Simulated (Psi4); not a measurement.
# DSD-PBEP86/6-31G(d) (density fitting for correlation, spherical functions) run of BGeNH6 (SMILES B[NH][GeH3])

Aim: the vertical ionisation energy of BGeNH6 at DSD-PBEP86/6-31G* (density fitting for correlation, spherical functions), from 2 runs. 

Program for the calculation: Psi4 1.11.

### 1 The molecule

The species is BGeNH6 (9 atoms), meant as a singlet with charge 0. SMILES: `B[NH][GeH3]`. The shape is that of a PBE0-D4/def2-TZVP optimisation.

Bond lengths: B1–N2 1.392 Å, N2–Ge3 1.854 Å, B1–H4 1.199 Å, B1–H5 1.199 Å, N2–H6 1.010 Å, Ge3–H7 1.538 Å, Ge3–H8 1.530 Å, Ge3–H9 1.538 Å. Some angles: B1–N2–Ge3 126.2°, B1–N2–H6 117.9°, Ge3–N2–H6 115.9°, N2–B1–H4 119.2°, N2–B1–H5 119.6°, N2–Ge3–H7 109.1°, N2–Ge3–H8 106.5°, N2–Ge3–H9 109.1°, H4–B1–H5 121.2°, H7–Ge3–H8 111.5°.

### 2 The energy at DSD-PBEP86/6-31G(d) (density fitting for correlation, spherical functions)

run.py reads:

```python
import psi4

psi4.set_memory('2200 MB')
psi4.set_num_threads(1)
psi4.set_output_file('bgeh6n.out', False)

molecule = psi4.geometry("""
0 1
B     -0.874000     0.629500    -1.162900
N     -0.023300     0.687100    -0.062700
Ge     0.665200    -0.761400     0.866600
H     -1.217900    -0.440700    -1.581000
H     -1.249100     1.647000    -1.674800
H      0.253900     1.598400     0.272500
H      2.201600    -0.714800     0.804900
H      0.114900    -2.015200     0.184600
H      0.217300    -0.676000     2.335700
symmetry c1
no_reorient
no_com
""")

psi4.set_options({
    'reference': 'rks',
    'puream': True,
    'e_convergence': 1e-09,
    'd_convergence': 1e-08,
    'scf_type': 'pk',
    'dft_radial_points': 99,
    'dft_spherical_points': 590,
    'num_frozen_docc': 11,
})

e_tot = psi4.energy('dsd-pbep86/6-31G*', molecule=molecule)
print(f'dsd-pbep86/6-31G* energy: {e_tot:.10f} Eh')
```

Started as:

```console
$ python run.py
```

bgeh6n.out:

```text
[...]
  Running in c1 symmetry.
[...]
  Nuclear repulsion =  177.534512165479441
[...]
  Multiplicity = 1
[...]
  Nalpha       = 25
  Nbeta        = 25
[...]
    Number of basis functions: 72
[...]
   @RKS iter   1: -2157.45726480780786   -3.00608e+00   3.38775e-02 DIIS/ADIIS
[...]
   @RKS iter  12: -2158.66400290462752   -4.09273e-12   2.08969e-09 DIIS
[...]
    Orbital Energies [Eh]
    ---------------------
    Doubly Occupied:
       1A   -402.980707     2A    -51.363682     3A    -45.597622
       4A    -45.597460     5A    -45.597431     6A    -15.123436
       7A     -7.275917     8A     -6.887647     9A     -4.928897
      10A     -4.927939    11A     -4.927653    12A     -1.504427
      13A     -1.501708    14A     -1.501676    15A     -1.498311
      16A     -1.497919    17A     -1.042656    18A     -0.688802
      19A     -0.644672    20A     -0.536237    21A     -0.475353
      22A     -0.455756    23A     -0.436952    24A     -0.396993
      25A     -0.373265
[...]
  @RKS Final Energy: -2158.66400290462752
   => Energetics <=
    Nuclear Repulsion Energy =            177.5345121654794411
    One-Electron Energy =               -3358.4721489903899965
    Two-Electron Energy =                1048.4447809653020158
    DFT Exchange-Correlation Energy =     -26.1711470450191328
    Empirical Dispersion Energy =           0.0000000000000000
    VV10 Nonlocal Energy =                  0.0000000000000000
    Total Energy =                      -2158.6640029046275231
[...]
 Multipole Moments:
 ------------------------------------------------------------------------------------
     Multipole            Electronic (a.u.)      Nuclear  (a.u.)        Total (a.u.)
 ------------------------------------------------------------------------------------
 L = 1.  Multiply by 2.5417464519 to convert [e a0] to [Debye]
 Dipole X            :        -31.8545061           32.2651839            0.4106778
 Dipole Y            :         32.2002080          -32.1421627            0.0580453
 Dipole Z            :        -40.7025908           41.2332571            0.5306664
 Magnitude           :                                                    0.6735223
[...]
```

On the terminal:

```text
dsd-pbep86/6-31G* energy: -2158.9198277817 Eh
```

Run time: 9.6 s. Hardware: 1 thread of Intel Xeon 6975P-C (Granite Rapids), shared host; peak memory 1.1 GiB.

### 3 The doublet cation

job.in reads:

```
memory 2200 mb

molecule {
  1 2
  B     -1.65162063     1.18958260    -2.19756251
  N     -0.04403062     1.29843082    -0.11848583
  Ge     1.25704582    -1.43883747     1.63763666
  H     -2.30149745    -0.83280230    -2.98765700
  H     -2.36045690     3.11237893    -3.16491331
  H      0.47980146     3.02053824     0.51495037
  H      4.16042104    -1.35077623     1.52104056
  H      0.21712953    -3.80817609     0.34884344
  H      0.41063749    -1.27745486     4.41383331
  units au
  symmetry c1
  no_reorient
  no_com
}

set globals {
  basis 6-31G*
  reference uks
  puream true
  e_convergence 1e-09
  d_convergence 1e-08
  scf_type pk
  dft_radial_points 99
  dft_spherical_points 590
  num_frozen_docc 11
  maxiter 100
}

e, wfn = energy('dsd-pbep86', return_wfn=True)
print_variables()
```

Started as:

```console
$ psi4 job.in job.out -n 1
```

job.out:

```text
[...]
  Running in c1 symmetry.
[...]
  Nuclear repulsion =  177.534512199236900
[...]
  Multiplicity = 2
[...]
  Nalpha       = 25
  Nbeta        = 24
[...]
    Number of basis functions: 72
[...]
   @UKS iter   1: -2157.05882970148332   -2.60764e+00   3.38369e-02 ADIIS/DIIS
[...]
   @UKS iter  21: -2158.25482371122234   -1.27329e-11   7.82132e-09 DIIS
[...]
   @S^2 Observed:                7.661910915E-01
[...]
    Orbital Energies [Eh]
    ---------------------
    Alpha Occupied:
       1A   -403.169556     2A    -51.552800     3A    -45.787448
       4A    -45.786213     5A    -45.786075     6A    -15.380088
       7A     -7.596086     8A     -7.076750     9A     -5.120669
      10A     -5.115704    11A     -5.114926    12A     -1.697160
      13A     -1.690652    14A     -1.690613    15A     -1.685428
      16A     -1.685289    17A     -1.301130    18A     -0.950421
      19A     -0.902607    20A     -0.834319    21A     -0.775296
      22A     -0.698470    23A     -0.663940    24A     -0.612561
      25A     -0.583817
    Alpha Virtual:
[...]
  @UKS Final Energy: -2158.25482371122234
   => Energetics <=
    Nuclear Repulsion Energy =            177.5345121992369002
    One-Electron Energy =               -3347.7104104946315601
    Two-Electron Energy =                1037.9875034338231217
    DFT Exchange-Correlation Energy =     -26.0664288496510501
    Empirical Dispersion Energy =           0.0000000000000000
    VV10 Nonlocal Energy =                  0.0000000000000000
    Total Energy =                      -2158.2548237112223433
[...]
 Multipole Moments:
 ------------------------------------------------------------------------------------
     Multipole            Electronic (a.u.)      Nuclear  (a.u.)        Total (a.u.)
 ------------------------------------------------------------------------------------
 L = 1.  Multiply by 2.5417464519 to convert [e a0] to [Debye]
 Dipole X            :        -32.9180712           32.2651839           -0.6528873
 Dipole Y            :         32.9955891          -32.1421626            0.8534265
 Dipole Z            :        -42.1281656           41.2332571           -0.8949085
 Magnitude           :                                                    1.3983776
[...]
```

Run time: 20 s. Hardware: 1 thread of Intel Xeon 6975P-C (Granite Rapids), shared host; peak memory 1.1 GiB.

### 4 Outcome

Level: DSD-PBEP86/6-31G* (density fitting for correlation, spherical functions), 11 core orbitals frozen.

```
                                                                quantity           value
                                            singlet BGeNH6: total energy  -2158.91983 Eh
                       singlet BGeNH6: HOMO energy (SCF part's orbitals)       -10.16 eV
                       singlet BGeNH6: LUMO energy (SCF part's orbitals)         2.34 eV
                     singlet BGeNH6: HOMO–LUMO gap (SCF part's orbitals)        12.50 eV
                                            doublet cation: total energy  -2158.51155 Eh
doublet cation: HOMO energy (SCF part's orbitals) (highest over α and β)       -15.75 eV
 doublet cation: LUMO energy (SCF part's orbitals) (lowest over α and β)       -11.43 eV
                                                    doublet cation: ⟨S²⟩           0.766
                      vertical ionisation energy (to the doublet cation)       11.110 eV
```

**Reading.** Removing an electron at fixed nuclei costs 11.11 eV (1072 kJ/mol). The negative HOMO energy of the first species, 10.16 eV, lies 0.95 eV below that difference.
